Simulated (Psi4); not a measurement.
**TlF (SMILES [F][Tl]): M06-L/def2-TZVPPD (core potential)**

Aim: the energy change on altering one bond length of TlF at M06-L/def2-TZVPPD (core potential), from 2 runs. 

Program for the calculation: Psi4 1.11.

1 further run of the same task is left out (it didn't finish).

## 1. The structure to begin with

The species is TlF (2 atoms), meant as a singlet with charge 0. As SMILES, `[F][Tl]`. The bond length is the measured one.

Bond lengths: F1–Tl2 2.084 Å.

## 2. A single-point energy at M06-L/def2-TZVPPD (core potential)

The input, run.py:

```python
import psi4

psi4.set_memory('1600 MB')
psi4.set_num_threads(1)
psi4.core.set_output_file('output.dat', False)

mol = psi4.geometry("""
0 1
F
Tl 1 2.084438
symmetry c1
no_reorient
no_com
""")

psi4.set_options({
    'basis': 'def2-TZVPPD',
    'reference': 'rks',
    'puream': True,
    'e_convergence': 1e-09,
    'd_convergence': 1e-08,
    'scf_type': 'pk',
    'dft_radial_points': 99,
    'dft_spherical_points': 590,
})

E, wfn = psi4.energy('m06-l', molecule=mol, return_wfn=True)
print(f'm06-l energy: {E:.10f} Eh')
```

Run with:

```
$ python run.py
```

output.dat:

```text
[...]
    !!!  WARNING: ECP capability is in beta. Please check occupations closely.  !!!
[...]
  Running in c1 symmetry.
[...]
  Nuclear repulsion =   47.981514833557057
[...]
  Multiplicity = 1
[...]
  Nalpha       = 15
  Nbeta        = 15
[...]
    Number of basis functions: 96
[...]
   @RKS iter   1:  -272.33416382164768   -9.18416e-01   7.87997e-03 ADIIS/DIIS
[...]
   @RKS iter  13:  -272.55439849103726   -1.76215e-12   3.29218e-09 DIIS
[...]
    Orbital Energies [Eh]
    ---------------------
    Doubly Occupied:
       1A    -24.377973     2A     -4.913232     3A     -2.914165
       4A     -2.914165     5A     -2.904178     6A     -1.025696
       7A     -0.599333     8A     -0.599333     9A     -0.591085
      10A     -0.591085    11A     -0.587298    12A     -0.368958
      13A     -0.269534    14A     -0.269534    15A     -0.245385
[...]
  @RKS Final Energy:  -272.55439849103726
   => Energetics <=
    Nuclear Repulsion Energy =             47.9815148335570569
    One-Electron Energy =                -538.2620013825729757
    Two-Electron Energy =                 243.3171473503345510
    DFT Exchange-Correlation Energy =     -25.5910592923559292
    Empirical Dispersion Energy =           0.0000000000000000
    VV10 Nonlocal Energy =                  0.0000000000000000
    Total Energy =                       -272.5543984910372615
[...]
 Multipole Moments:
 ------------------------------------------------------------------------------------
     Multipole            Electronic (a.u.)      Nuclear  (a.u.)        Total (a.u.)
 ------------------------------------------------------------------------------------
 L = 1.  Multiply by 2.5417464519 to convert [e a0] to [Debye]
 Dipole X            :         -0.0000000            0.0000000           -0.0000000
 Dipole Y            :         -0.0000000            0.0000000           -0.0000000
 Dipole Z            :         26.9440981          -25.4273878            1.5167103
 Magnitude           :                                                    1.5167103
[...]
```

On the terminal:

```text
Memory set to   1.490 GiB by Python driver.
  Threads set to 1 by Python driver.
m06-l energy: -272.5543984910 Eh
```

Wall time 20 s (1 thread of Intel Xeon Platinum 8375C at 2.90GHz (Ice Lake), shared host); peak memory 0.71 GiB.

## 3. The distorted shape, same level

The input, input.in:

```
memory 1600 mb

molecule mol {
  0 1
  F      0.00000000     0.00000000    -1.18176291
  Tl     0.00000000     0.00000000     3.93901694
  units au
  symmetry c1
}

set basis def2-TZVPPD
set reference rks
set puream true
set e_convergence 1e-09
set d_convergence 1e-08
set scf_type pk
set dft_radial_points 99
set dft_spherical_points 590

energy('m06-l')
```

Run with:

```
$ psi4 -n 1 input.in input.out
```

input.out:

```text
[...]
    !!!  WARNING: ECP capability is in beta. Please check occupations closely.  !!!
[...]
  Running in c1 symmetry.
[...]
  Nuclear repulsion =   36.908440811022167
[...]
  Multiplicity = 1
[...]
  Nalpha       = 15
  Nbeta        = 15
[...]
    Number of basis functions: 96
[...]
   @RKS iter   1:  -272.29757666402429   -9.54876e-01   7.78503e-03 ADIIS/DIIS
[...]
   @RKS iter  14:  -272.51741647769808   -1.00613e-10   8.95168e-09 DIIS
[...]
    Orbital Energies [Eh]
    ---------------------
    Doubly Occupied:
       1A    -24.318977     2A     -4.955384     3A     -2.954678
       4A     -2.954678     5A     -2.948182     6A     -0.942594
       7A     -0.637570     8A     -0.637570     9A     -0.630652
      10A     -0.630652    11A     -0.627560    12A     -0.378466
      13A     -0.210777    14A     -0.198867    15A     -0.198867
[...]
  @RKS Final Energy:  -272.51741647769808
   => Energetics <=
    Nuclear Repulsion Energy =             36.9084408110221673
    One-Electron Energy =                -515.9802041917603219
    Two-Electron Energy =                 232.0742916888704315
    DFT Exchange-Correlation Energy =     -25.5199447858303721
    Empirical Dispersion Energy =           0.0000000000000000
    VV10 Nonlocal Energy =                  0.0000000000000000
    Total Energy =                       -272.5174164776980774
[...]
 Multipole Moments:
 ------------------------------------------------------------------------------------
     Multipole            Electronic (a.u.)      Nuclear  (a.u.)        Total (a.u.)
 ------------------------------------------------------------------------------------
 L = 1.  Multiply by 2.5417464519 to convert [e a0] to [Debye]
 Dipole X            :         -0.0000000            0.0000000           -0.0000000
 Dipole Y            :         -0.0000000            0.0000000           -0.0000000
 Dipole Z            :         36.1412512          -33.0559774            3.0852738
 Magnitude           :                                                    3.0852738
[...]
```

It took 21 s on 1 thread of Intel Xeon Platinum 8375C at 2.90GHz (Ice Lake), shared host; peak memory 0.71 GiB.

## 4. Outcome

At M06-L/def2-TZVPPD (core potential):

| quantity | value |
| --- | --- |
| first shape: total energy | -272.55440 Eh |
| first shape: dipole moment | 3.86 D |
| first shape: HOMO energy | -6.68 eV |
| first shape: LUMO energy | -1.72 eV |
| first shape: HOMO–LUMO gap | 4.96 eV |
| distorted shape: total energy | -272.51742 Eh |
| distorted shape: dipole moment | 7.84 D |
| distorted shape: HOMO energy | -5.41 eV |
| distorted shape: LUMO energy | -2.47 eV |
| distorted shape: HOMO–LUMO gap | 2.94 eV |
| energy change with the F1–Tl2 bond stretched from 2.084 to 2.710 Å | 1.006 eV |

**Reading.** With the F1–Tl2 bond stretched from 2.084 to 2.710 Å the energy rises by 1.01 eV (23 kcal/mol). The first shape isn't relaxed at this level, so the change isn't measured from a minimum.
